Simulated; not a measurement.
# Sr2Ta: what a guessed cell relaxes into, part 2 of 4

Aim: relax a trial structure of Sr2Ta and see where it ends, then test the end with a random kick.

DFT PBE, scalar-relativistic, plane waves, PAW.

### Step 3. A loose first relaxation

The input, input.yaml:

```yaml
crystal:
  lattice:
    - [6.21682324, 0.0, 0.0]
    - [-3.10841162, 5.38392686, 0.0]
    - [0.0, 0.0, 3.81091265]
  atoms:
    - { symbol: Sr, position: [0.33333333, 0.66666667, 0.5] }
    - { symbol: Sr, position: [0.66666667, 0.33333333, 0.5] }
    - { symbol: Ta, position: [0.0, 0.0, 0.0] }
basis:
  ecutwfc: 420
kpoints:
  mp_grid: { grid: [3, 3, 4] }
hamiltonian:
  xc: pbe
scf:
  occupations: { method: gaussian, width: 0.1 }
  lower_state_search: "off"
output:
  forces: true
  stress: true
  eigenvalues: true
relax:
  adjacent_minimum: "off"
  f_tol: 0.04
  max_steps: 70
  cell: { stress_tol: 0.4 }
```

The run is started by

```
> dft run input.yaml --threads 1 --pin off --max-ram 2048MiB --backend cpu --events-out ev --progress --plain --runs-dir out
```

Output:

```text
Warning: RAYON_NUM_THREADS=1 ignored (pool sized by the plan → 1); use --threads N
Engine: dft, x86_64-unknown-linux-gnu
Pseudopotentials: kind: paw
Pseudopotential: Sr, paw, valence charge 10, recommended cutoff 420 eV (normal), Sr.paw
Pseudopotential: Ta, paw, valence charge 13, recommended cutoff 420 eV (normal), Ta.paw
Functional definition: PBE
  parameter kappa = 0.804
  parameter beta = 0.06672455060314922
  exchange = pbe_x(kappa = kappa, mu = beta*pi^2/3)
  correlation = pbe_c(beta = beta)
Crystal: 3 atoms, lattice volume = 127.555 Å³
Basis set: ecut = 420 eV, 2503 PW (Γ), exchange–correlation on 90×90×54 points (8 copies of the dense FFT grid, shifted against one another)
Bands: 21, of which v1, the nominal top of the filled ones, is band 17 counted from 1 (16 counted from 0)
Symmetry: 24 space group operations
Space group: P6/mmm (ITA 191), of the structure as read, at distance tolerance 5.0e-5 Å
k-points: 9 of 36
Non-local potential: Sr, projectors of the file, l = 0: 3, l = 1: 2, l = 2: 2
Non-local potential: Ta, projectors of the file, l = 0: 3, l = 1: 2, l = 2: 2, l = 3: 1
PAW form: soft (Blöchl's): semilocal exchange-correlation on the pseudo side does not see the compensation charge
PAW one-centre angular grid: Sr, 110 points (default); XC on 64 Gauss nodes
PAW one-centre angular grid: Ta, 590 points (default); XC on 64 Gauss nodes
Initial density: superposition of atomic densities (neutral atoms: chi_scale 0, normalization atom), corrected by the library's trained network
Initial wavefunctions: pseudopotential atomic-orbital guess
Functional: x = pbe(κ = 0.804, μ = 0.2195149727645171), c = pbe(β = 0.06672455060314922)
SCF iter   1: F=—  HF=-17016.349804 eV  |F-HF|=—  |Δ(HF+E_count)|=         —  Δρ=4.47e-3  dr2=4.56e-2  ethr=1.77e-3  ⟨swp⟩=6.8  Hψ=1109  notcnv=0
preconditioner: auto → Kerker (q_TF=auto, 2.178 Å⁻¹)  [metal: Δε(μ)=0.019 eV  Ē_g=1.979 eV  σ=0.100 eV  W_gap=0.11  n_scr=26 (ndim 8)  ℏωp=9.9 eV  f_vac=0.000  D(μ)=16.37/eV (n_scr^D=244)]
SCF iter   2: F=—  HF=-17016.346921 eV  |F-HF|=—  |Δ(HF+E_count)|=   2.88e-3  Δρ=1.89e-3  dr2=6.01e-3  ethr=1.38e-4  ⟨swp⟩=1.2  Hψ=263  notcnv=0
SCF iter   3: F=—  HF=-17016.346924 eV  |F-HF|=—  |Δ(HF+E_count)|=   2.48e-6  Δρ=1.01e-3  dr2=1.90e-3  ethr=1.82e-5  ⟨swp⟩=1.0  Hψ=189  notcnv=0
SCF iter   4: F=—  HF=-17016.346877 eV  |F-HF|=—  |Δ(HF+E_count)|=   4.63e-5  Δρ=3.32e-4  dr2=1.72e-4  ethr=5.75e-6  ⟨swp⟩=2.1  Hψ=224  notcnv=0
SCF iter   5: F=—  HF=-17016.346861 eV  |F-HF|=—  |Δ(HF+E_count)|=   1.64e-5  Δρ=8.73e-5  dr2=7.13e-6  ethr=5.20e-7  ⟨swp⟩=1.9  Hψ=217  notcnv=0
SCF iter   6: F=—  HF=-17016.346876 eV  |F-HF|=—  |Δ(HF+E_count)|=   1.50e-5  Δρ=2.31e-5  dr2=1.33e-6  ethr=2.16e-8  ⟨swp⟩=2.7  Hψ=317  notcnv=0
SCF iter   7: F=-17016.346876 eV  HF=-17016.346876 eV  |F-HF|=8.32e-9  |Δ(HF+E_count)|=   8.85e-9  Δρ=3.56e-6  dr2=2.70e-8  ethr=3.03e-10  ⟨swp⟩=5.8  Hψ=972  notcnv=0
SCF 1 converged in 7 iterations: F = -17016.346876 eV  dr2 = 2.70e-8
relax step   1: F+E_penalty+E_count = -17016.34687600 eV  Δ(F+E_penalty+E_count) = +0.000e0 eV  max|allowed force component| = 7.401e-17 eV/Å  Δτ_max = 0.0000 Å  P = -5.766 GPa  Ω = 127.555 Å³  (7 SCF iters, dr2 threshold 1.00e-7 eV, accepted)
Crystal: 3 atoms, lattice volume = 115.925 Å³
Basis set: ecut = 420 eV, 2263 PW (Γ), exchange–correlation on 90×90×54 points (8 copies of the dense FFT grid, shifted against one another)
Initial density: handed on by an earlier stage of this run
Initial wavefunctions: those handed on with the density
iter 1 solved again at ethr=6.47e-4 eV; its pass at ethr=3.10e-3 eV (dr2=2.13e-1 eV) is discarded
SCF iter   1: F=—  HF=-17016.816483 eV  |F-HF|=—  |Δ(HF+E_count)|=         —  Δρ=6.71e-3  dr2=2.19e-1  ethr=6.47e-4  ⟨swp⟩=1.1  Hψ=1203  notcnv=0
preconditioner: auto → Kerker (q_TF=auto, 2.213 Å⁻¹)  [metal: Δε(μ)=0.060 eV  Ē_g=2.145 eV  σ=0.100 eV  W_gap=0.31  n_scr=26 (ndim 8)  ℏωp=10.3 eV  f_vac=0.000  D(μ)=13.76/eV (n_scr^D=178)]
SCF iter   2: F=—  HF=-17016.799465 eV  |F-HF|=—  |Δ(HF+E_count)|=   1.70e-2  Δρ=3.06e-3  dr2=4.49e-2  ethr=6.47e-4  ⟨swp⟩=1.6  Hψ=199  notcnv=0
SCF iter   3: F=—  HF=-17016.795005 eV  |F-HF|=—  |Δ(HF+E_count)|=   4.46e-3  Δρ=4.43e-4  dr2=3.27e-4  ethr=1.36e-4  ⟨swp⟩=1.8  Hψ=207  notcnv=0
SCF iter   4: F=—  HF=-17016.795069 eV  |F-HF|=—  |Δ(HF+E_count)|=   6.31e-5  Δρ=1.21e-4  dr2=4.00e-5  ethr=9.92e-7  ⟨swp⟩=2.3  Hψ=236  notcnv=0
SCF iter   5: F=—  HF=-17016.795064 eV  |F-HF|=—  |Δ(HF+E_count)|=   4.22e-6  Δρ=7.18e-5  dr2=6.14e-6  ethr=1.21e-7  ⟨swp⟩=2.1  Hψ=220  notcnv=0
SCF iter   6: F=-17016.795063 eV  HF=-17016.795063 eV  |F-HF|=2.53e-8  |Δ(HF+E_count)|=   1.01e-6  Δρ=1.02e-5  dr2=1.55e-7  ethr=9.09e-10  ⟨swp⟩=6.4  Hψ=999  notcnv=0
SCF 2 converged in 6 iterations: F = -17016.795063 eV  dr2 = 1.55e-7
relax step   2: F+E_penalty+E_count = -17016.79506333 eV  Δ(F+E_penalty+E_count) = -4.482e-1 eV  max|allowed force component| = 4.348e-16 eV/Å  Δτ_max = 0.0000 Å  P = -4.882 GPa  Ω = 115.925 Å³  energy of the carried Pulay correction = +5.862e-4 eV  (6 SCF iters, dr2 threshold 3.00e-7 eV, accepted)
Crystal: 3 atoms, lattice volume = 106.203 Å³
Basis set: ecut = 420 eV, 2051 PW (Γ), exchange–correlation on 90×90×54 points (8 copies of the dense FFT grid, shifted against one another)
iter 1 solved again at ethr=4.20e-4 eV; its pass at ethr=3.10e-3 eV (dr2=1.39e-1 eV) is discarded
SCF iter   1: F=—  HF=-17017.137843 eV  |F-HF|=—  |Δ(HF+E_count)|=         —  Δρ=5.65e-3  dr2=1.40e-1  ethr=4.20e-4  ⟨swp⟩=1.0  Hψ=1194  notcnv=0
preconditioner: auto → Kerker (q_TF=auto, 2.245 Å⁻¹)  [metal: Δε(μ)=0.038 eV  Ē_g=2.278 eV  σ=0.100 eV  W_gap=0.21  n_scr=26 (ndim 8)  ℏωp=10.8 eV  f_vac=0.000  D(μ)=9.15/eV (n_scr^D=112)]
SCF iter   2: F=—  HF=-17017.122816 eV  |F-HF|=—  |Δ(HF+E_count)|=   1.50e-2  Δρ=1.49e-3  dr2=2.50e-3  ethr=4.20e-4  ⟨swp⟩=2.0  Hψ=224  notcnv=0
SCF iter   3: F=—  HF=-17017.122498 eV  |F-HF|=—  |Δ(HF+E_count)|=   3.18e-4  Δρ=7.03e-4  dr2=6.76e-4  ethr=7.58e-6  ⟨swp⟩=2.0  Hψ=294  notcnv=0
SCF iter   4: F=—  HF=-17017.122498 eV  |F-HF|=—  |Δ(HF+E_count)|=   4.61e-7  Δρ=1.94e-4  dr2=3.96e-5  ethr=2.05e-6  ⟨swp⟩=2.4  Hψ=263  notcnv=0
SCF iter   5: F=—  HF=-17017.122496 eV  |F-HF|=—  |Δ(HF+E_count)|=   1.63e-6  Δρ=3.90e-5  dr2=2.78e-6  ethr=1.20e-7  ⟨swp⟩=2.6  Hψ=313  notcnv=0
SCF iter   6: F=—  HF=-17017.122496 eV  |F-HF|=—  |Δ(HF+E_count)|=   1.86e-7  Δρ=1.17e-5  dr2=3.51e-7  ethr=9.09e-10  ⟨swp⟩=8.8  Hψ=1014  notcnv=0
SCF iter   7: F=-17017.122496 eV  HF=-17017.122496 eV  |F-HF|=9.76e-9  |Δ(HF+E_count)|=   3.60e-8  Δρ=3.91e-6  dr2=2.70e-8  ethr=9.09e-10  ⟨swp⟩=4.6  Hψ=633  notcnv=0
SCF 3 converged in 7 iterations: F = -17017.122496 eV  dr2 = 2.70e-8
relax step   3: F+E_penalty+E_count = -17017.12249566 eV  Δ(F+E_penalty+E_count) = -3.274e-1 eV  max|allowed force component| = 1.974e-16 eV/Å  Δτ_max = 0.0000 Å  P = -3.512 GPa  Ω = 106.203 Å³  energy of the carried Pulay correction = +1.120e-3 eV  (7 SCF iters, dr2 threshold 3.00e-7 eV, accepted)
Crystal: 3 atoms, lattice volume = 97.894 Å³
Basis set: ecut = 420 eV, 1895 PW (Γ), exchange–correlation on 90×90×54 points (8 copies of the dense FFT grid, shifted against one another)
iter 1 solved again at ethr=3.36e-4 eV; its pass at ethr=3.10e-3 eV (dr2=1.11e-1 eV) is discarded
SCF iter   1: F=—  HF=-17017.321346 eV  |F-HF|=—  |Δ(HF+E_count)|=         —  Δρ=5.60e-3  dr2=1.11e-1  ethr=3.36e-4  ⟨swp⟩=1.2  Hψ=1251  notcnv=0
preconditioner: auto → none  [insulator: Δε(μ)=0.165 eV  Ē_g=2.404 eV  σ=0.100 eV  W_gap=0.54  n_scr=14 (ndim 8)  ℏωp=11.3 eV  f_vac=0.000  D(μ)=8.65/eV (n_scr^D=100)  ε∞_Penn≈22.9]
SCF iter   2: F=—  HF=-17017.310739 eV  |F-HF|=—  |Δ(HF+E_count)|=   1.06e-2  Δρ=2.13e-3  dr2=1.41e-2  ethr=3.35e-4  ⟨swp⟩=2.0  Hψ=226  notcnv=0
SCF iter   3: F=—  HF=-17017.308893 eV  |F-HF|=—  |Δ(HF+E_count)|=   1.85e-3  Δρ=1.20e-3  dr2=2.43e-3  ethr=4.26e-5  ⟨swp⟩=2.0  Hψ=226  notcnv=0
SCF iter   4: F=—  HF=-17017.308672 eV  |F-HF|=—  |Δ(HF+E_count)|=   2.21e-4  Δρ=3.99e-4  dr2=1.89e-4  ethr=7.35e-6  ⟨swp⟩=1.6  Hψ=195  notcnv=0
SCF iter   5: F=—  HF=-17017.308674 eV  |F-HF|=—  |Δ(HF+E_count)|=   2.17e-6  Δρ=9.58e-5  dr2=6.89e-6  ethr=5.72e-7  ⟨swp⟩=2.0  Hψ=222  notcnv=0
SCF iter   6: F=-17017.308677 eV  HF=-17017.308677 eV  |F-HF|=1.05e-7  |Δ(HF+E_count)|=   2.91e-6  Δρ=1.29e-5  dr2=7.35e-8  ethr=9.09e-10  ⟨swp⟩=6.1  Hψ=1030  notcnv=0
SCF 4 converged in 6 iterations: F = -17017.308677 eV  dr2 = 7.35e-8
relax step   4: F+E_penalty+E_count = -17017.30867688 eV  Δ(F+E_penalty+E_count) = -1.862e-1 eV  max|allowed force component| = 1.850e-16 eV/Å  Δτ_max = 0.0000 Å  P = -1.514 GPa  Ω = 97.894 Å³  energy of the carried Pulay correction = +1.613e-3 eV  (6 SCF iters, dr2 threshold 3.00e-7 eV, accepted)
Crystal: 3 atoms, lattice volume = 92.216 Å³
Basis set: ecut = 420 eV, 1787 PW (Γ), exchange–correlation on 90×90×54 points (8 copies of the dense FFT grid, shifted against one another)
iter 1 solved again at ethr=1.81e-4 eV; its pass at ethr=3.10e-3 eV (dr2=5.98e-2 eV) is discarded
SCF iter   1: F=—  HF=-17017.343324 eV  |F-HF|=—  |Δ(HF+E_count)|=         —  Δρ=4.45e-3  dr2=6.02e-2  ethr=1.81e-4  ⟨swp⟩=1.0  Hψ=1274  notcnv=0
preconditioner: auto → Kerker (q_TF=auto, 2.299 Å⁻¹)  [metal: Δε(μ)=0.082 eV  Ē_g=2.494 eV  σ=0.100 eV  W_gap=0.41  n_scr=14 (ndim 8)  ℏωp=11.6 eV  f_vac=0.000  D(μ)=8.25/eV (n_scr^D=98)]
SCF iter   2: F=—  HF=-17017.336507 eV  |F-HF|=—  |Δ(HF+E_count)|=   6.82e-3  Δρ=1.16e-3  dr2=1.11e-3  ethr=1.81e-4  ⟨swp⟩=2.0  Hψ=223  notcnv=0
SCF iter   3: F=—  HF=-17017.336433 eV  |F-HF|=—  |Δ(HF+E_count)|=   7.42e-5  Δρ=6.59e-4  dr2=3.03e-4  ethr=3.37e-6  ⟨swp⟩=2.6  Hψ=305  notcnv=0
SCF iter   4: F=—  HF=-17017.336431 eV  |F-HF|=—  |Δ(HF+E_count)|=   1.63e-6  Δρ=1.56e-4  dr2=2.16e-5  ethr=9.18e-7  ⟨swp⟩=2.6  Hψ=319  notcnv=0
SCF iter   5: F=—  HF=-17017.336425 eV  |F-HF|=—  |Δ(HF+E_count)|=   6.26e-6  Δρ=3.14e-5  dr2=1.76e-6  ethr=6.55e-8  ⟨swp⟩=2.2  Hψ=336  notcnv=0
SCF iter   6: F=-17017.336425 eV  HF=-17017.336425 eV  |F-HF|=3.16e-8  |Δ(HF+E_count)|=   2.09e-7  Δρ=9.95e-6  dr2=9.43e-8  ethr=9.09e-10  ⟨swp⟩=7.3  Hψ=921  notcnv=0
SCF 5 converged in 6 iterations: F = -17017.336425 eV  dr2 = 9.43e-8
relax step   5: F+E_penalty+E_count = -17017.33642493 eV  Δ(F+E_penalty+E_count) = -2.775e-2 eV  max|allowed force component| = 2.220e-16 eV/Å  Δτ_max = 0.0000 Å  P = +0.457 GPa  Ω = 92.216 Å³  energy of the carried Pulay correction = +1.970e-3 eV  (6 SCF iters, dr2 threshold 3.00e-7 eV, accepted)
Crystal: 3 atoms, lattice volume = 93.157 Å³
Basis set: ecut = 420 eV, 1823 PW (Γ), exchange–correlation on 90×90×54 points (8 copies of the dense FFT grid, shifted against one another)
iter 1 solved again at ethr=6.57e-6 eV; its pass at ethr=3.10e-3 eV (dr2=2.17e-3 eV) is discarded
SCF iter   1: F=—  HF=-17017.339901 eV  |F-HF|=—  |Δ(HF+E_count)|=         —  Δρ=1.01e-3  dr2=2.42e-3  ethr=6.57e-6  ⟨swp⟩=2.4  Hψ=1270  notcnv=0
preconditioner: auto → Kerker (q_TF=auto, 2.295 Å⁻¹)  [metal: Δε(μ)=0.011 eV  Ē_g=2.487 eV  σ=0.100 eV  W_gap=0.06  n_scr=14 (ndim 8)  ℏωp=11.5 eV  f_vac=0.000  D(μ)=9.05/eV (n_scr^D=112)]
SCF iter   2: F=—  HF=-17017.339636 eV  |F-HF|=—  |Δ(HF+E_count)|=   2.66e-4  Δρ=3.22e-4  dr2=9.49e-5  ethr=6.57e-6  ⟨swp⟩=2.0  Hψ=224  notcnv=0
SCF iter   3: F=—  HF=-17017.339628 eV  |F-HF|=—  |Δ(HF+E_count)|=   7.17e-6  Δρ=1.92e-4  dr2=2.63e-5  ethr=2.88e-7  ⟨swp⟩=2.1  Hψ=234  notcnv=0
SCF iter   4: F=—  HF=-17017.339628 eV  |F-HF|=—  |Δ(HF+E_count)|=   7.63e-7  Δρ=5.14e-5  dr2=2.50e-6  ethr=7.98e-8  ⟨swp⟩=2.4  Hψ=331  notcnv=0
SCF iter   5: F=-17017.339628 eV  HF=-17017.339628 eV  |F-HF|=6.57e-8  |Δ(HF+E_count)|=   1.10e-8  Δρ=1.26e-5  dr2=1.85e-7  ethr=9.09e-10  ⟨swp⟩=7.0  Hψ=949  notcnv=0
SCF 6 converged in 5 iterations: F = -17017.339628 eV  dr2 = 1.85e-7
relax step   6: F+E_penalty+E_count = -17017.33962762 eV  Δ(F+E_penalty+E_count) = -3.203e-3 eV  max|allowed force component| = 5.921e-16 eV/Å  Δτ_max = 0.0000 Å  P = +0.093 GPa  Ω = 93.157 Å³  energy of the carried Pulay correction = +1.911e-3 eV  (5 SCF iters, dr2 threshold 3.00e-7 eV, accepted)
Basis set: ecut = 420 eV, 1823 PW (Γ), exchange–correlation on 80×80×48 points (8 copies of the dense FFT grid, shifted against one another)
Initial wavefunctions: pseudopotential atomic-orbital guess (no wavefunctions were taken with the density)
iter 1 solved again at ethr=1.70e-6 eV; its pass at ethr=3.10e-3 eV (dr2=5.62e-4 eV) is discarded
SCF iter   1: F=—  HF=-17017.338870 eV  |F-HF|=—  |Δ(HF+E_count)|=         —  Δρ=8.45e-5  dr2=8.60e-7  ethr=1.70e-6  ⟨swp⟩=2.9  Hψ=1578  notcnv=0
eigensolver tolerance schedule: the retry pair's looser diagonalisation over-reported the residual by 652.66 of it (diagonalisation noise at 0.56 of the residual, at the tolerance the schedule requests for it); recorded, not acted on — ethr = c·dr2/N_el stays at c = 1.0e-1
preconditioner: auto → Kerker (q_TF=auto, 2.295 Å⁻¹)  [metal: Δε(μ)=0.019 eV  Ē_g=2.486 eV  σ=0.100 eV  W_gap=0.11  n_scr=14 (ndim 8)  ℏωp=11.5 eV  f_vac=0.000  D(μ)=8.94/eV (n_scr^D=100)]
SCF iter   2: F=—  HF=-17017.338871 eV  |F-HF|=—  |Δ(HF+E_count)|=   3.33e-7  Δρ=4.37e-5  dr2=2.25e-7  ethr=2.61e-9  ⟨swp⟩=2.7  Hψ=358  notcnv=0
SCF iter   3: F=—  HF=-17017.338872 eV  |F-HF|=—  |Δ(HF+E_count)|=   9.61e-7  Δρ=4.08e-6  dr2=2.43e-8  ethr=6.82e-10  ⟨swp⟩=2.0  Hψ=329  notcnv=0
SCF iter   4: F=—  HF=-17017.338872 eV  |F-HF|=—  |Δ(HF+E_count)|=  1.64e-10  Δρ=1.66e-6  dr2=6.49e-9  ethr=7.36e-11  ⟨swp⟩=2.0  Hψ=226  notcnv=0
SCF iter   5: F=-17017.338872 eV  HF=-17017.338872 eV  |F-HF|=5.35e-10  |Δ(HF+E_count)|=  2.95e-10  Δρ=8.77e-7  dr2=1.21e-9  ethr=5.82e-12  ⟨swp⟩=6.7  Hψ=848  notcnv=0
SCF 7 converged in 5 iterations: F = -17017.338872 eV  dr2 = 1.21e-9
relax step   7: F+E_penalty+E_count = -17017.33887172 eV  Δ(F+E_penalty+E_count) = +7.559e-4 eV  max|allowed force component| = 5.921e-16 eV/Å  Δτ_max = 0.0000 Å  P = +0.085 GPa  Ω = 93.157 Å³  stress off target by 1.92e-1 GPa  SCF on the basis re-selected at this cell (its energy is not comparable with the rows above)  (5 SCF iters)
basis re-selected at this cell: Δ(F+E_penalty+E_count) = +7.559e-4 eV, ΔP = -0.008 GPa vs the last step (what re-selecting the basis moved, of the pressure what is left beyond the Pulay correction that the steps carried, after the strain that the cell walked since its last selection, with what the two solves' SCF thresholds leave and, on support functions, any second-order correction that the steps lacked; it is no measure of the basis error at this ecutwfc). The dense FFT grid was sized anew with the basis: this SCF ran on 40×40×24 points, the steps before it on 45×45×27, so part of this shift can come from that change (see relax.cell in the input reference). This SCF's stress stands 1.92e-1 GPa from its target on what of the cell is left free (relax.cell.stress_tol is 4.00e-1 GPa) and its largest allowed force component is 5.92e-16 eV/Å (relax.f_tol is 4.00e-2 eV/Å): within both
SCF converged after 5 iterations
Free energy (F): -17017.338872 eV
Harris-Foulkes:  -17017.338872 eV  (|F-HF|=5.35e-10)
Internal energy: -17017.294177 eV  (E = F + TS)
E sigma→0 (E₀):  -17017.316524 eV
Entropy (-TS):   -0.044694 eV (-14.898 meV/atom)
Fermi energy:    9.753127 eV
--- Per-component energies (eV) ---
  E_band       = -382.967626
  E_kinetic    = 852.452852
  E_local      = -2121.342391  (includes V_loc(G=0)·N_el)
  E_nonlocal   = 418.551406
  E_hartree    = 591.612609
  E_xc         = -561.788980
  E_vxc        = -523.865137  (∫ρ·V_xc dr)
  E_paw        = -13784.655804  (= ΣΔE_a)
  E_vpaw       = -191.990297  (= ΣTr[D̂ρ^β])
  E_aug_tail   = 0.000148  (compensation charges beyond the density's cutoff)
  E_ewald      = -2412.124017
  E_smearing   = -0.044694  (= −TS)
  E_closure    = 0.000000  (closes the sum)
  Σ components = -17017.338872   (vs F -17017.338872, Δ=0.00e0)
--- Forces (eV/Å), atoms counted from 1 ---
  atom   1  Sr     0.00000000    -0.00000000     0.00000000
  atom   2  Sr    -0.00000000     0.00000000    -0.00000000
  atom   3  Ta     0.00000000     0.00000000     0.00000000
  max |Σ_I F_I| component: 1.05e-30 eV/Å
--- Stress (GPa, compression-positive) ---
        0.191974       0.000000       0.000000
        0.000000       0.191974      -0.000000
        0.000000      -0.000000      -0.129664
  P = ⅓ Tr σ = 0.0848 GPa (0.848 kbar)
--- Band table (eV; the first three rows and the last of 9) ---
  k-point 0: bands = ["-58.3320", "-25.7506", "-25.6172", "-24.7864", "-24.7864", "-24.5421", "-8.0365", "-8.0365", "-7.4356", "-7.4356", "-7.1701", "-7.0542", "4.8810", "8.2936", "9.6818", "9.6818", "9.9345", "9.9345", "11.1145", "11.2499", "12.2699"]
  k-point 1: bands = ["-58.3255", "-25.6623", "-25.5323", "-24.7717", "-24.7717", "-24.6900", "-7.9656", "-7.9205", "-7.9205", "-7.7862", "-7.3478", "-7.3478", "6.1865", "9.3500", "9.3500", "9.3570", "9.3570", "9.7644", "12.0609", "12.0609", "12.8869"]
  k-point 2: bands = ["-58.3189", "-25.5718", "-25.4451", "-24.8341", "-24.7569", "-24.7569", "-8.6660", "-8.4408", "-7.8000", "-7.8000", "-7.2575", "-7.2575", "8.7637", "8.7899", "8.7899", "8.8296", "8.8296", "9.2087", "11.6208", "11.6208", "12.9581"]
  k-point 8: bands = ["-58.3189", "-25.5082", "-25.5082", "-24.8358", "-24.7570", "-24.7570", "-8.5528", "-8.5528", "-7.8763", "-7.5339", "-7.5339", "-7.1711", "7.7805", "8.8261", "8.8261", "10.0070", "10.0070", "10.4363", "10.6483", "10.6483", "12.6406"]
--- Relaxed structure (6 steps of the walk, 6 accepted, 1 SCFs on fresh bases) ---
  F+E_penalty+E_count = -17017.33887172 eV   max|allowed force component| = 5.921e-16 eV/Å   (the final SCF, on the basis selected at the relaxed cell)
  cell:  # Å, volume = 93.1573 Å³
    - [5.8390607018482505, -5.35171077857135e-34, 4.757076247618978e-33]
    - [-2.9195303509241253, 5.056774902039979, -1.8292382733858106e-33]
    - [3.3048994407742146e-33, 3.8881169891461355e-34, 3.1550063645903363]
  atoms:
    - { symbol: Sr, position: [0.33333333333333337, 0.6666666666666667, 0.5000000000000001] }
    - { symbol: Sr, position: [0.6666666666666667, 0.33333333333333337, 0.5000000000000001] }
    - { symbol: Ta, position: [-9.02930293001134e-35, -2.872926262343888e-34, -1.3384471268550514e-34] }
```

Wall time 7 s (1 thread of Intel Xeon Platinum 8488C (Sapphire Rapids), shared host); peak memory 0.42 GiB.

Relaxation path:

| step | E - E(step 1) (eV/cell) | largest force component (eV/Å) | pressure (GPa) | volume (Å³) |
| --- | --- | --- | --- | --- |
| 1 | 0.0000 | 0.0000 | -5.77 | 127.55 |
| 2 | -0.4482 | 0.0000 | -4.88 | 115.92 |
| 3 | -0.7756 | 0.0000 | -3.51 | 106.20 |
| 4 | -0.9618 | 0.0000 | -1.51 | 97.89 |
| 5 | -0.9895 | 0.0000 | 0.46 | 92.22 |
| 6 | -0.9928 | 0.0000 | 0.09 | 93.16 |
| 7 | -0.9920 | 0.0000 | 0.08 | 93.16 |

Step 1 is the start. Step 7 repeats the geometry before it on a plane-wave basis chosen anew for that cell, so its energy need not be comparable with the rows above.

|  | before | after | change |
| --- | --- | --- | --- |
| a (Å) | 6.217 | 5.839 | -6.1 % |
| b (Å) | 6.217 | 5.839 | -6.1 % |
| c (Å) | 3.811 | 3.155 | -17.2 % |
| volume (Å³/atom) | 42.52 | 31.05 | -27.0 % |
| shortest distance (Å) | 3.589 | 3.155 | -12.1 % |
| space group (0.01 Å) | P6/mmm | P6/mmm | same |

The run keeps the 24 symmetry operations of the start, so it could not have lowered the symmetry.

(Part 2 of 4 ends here.)
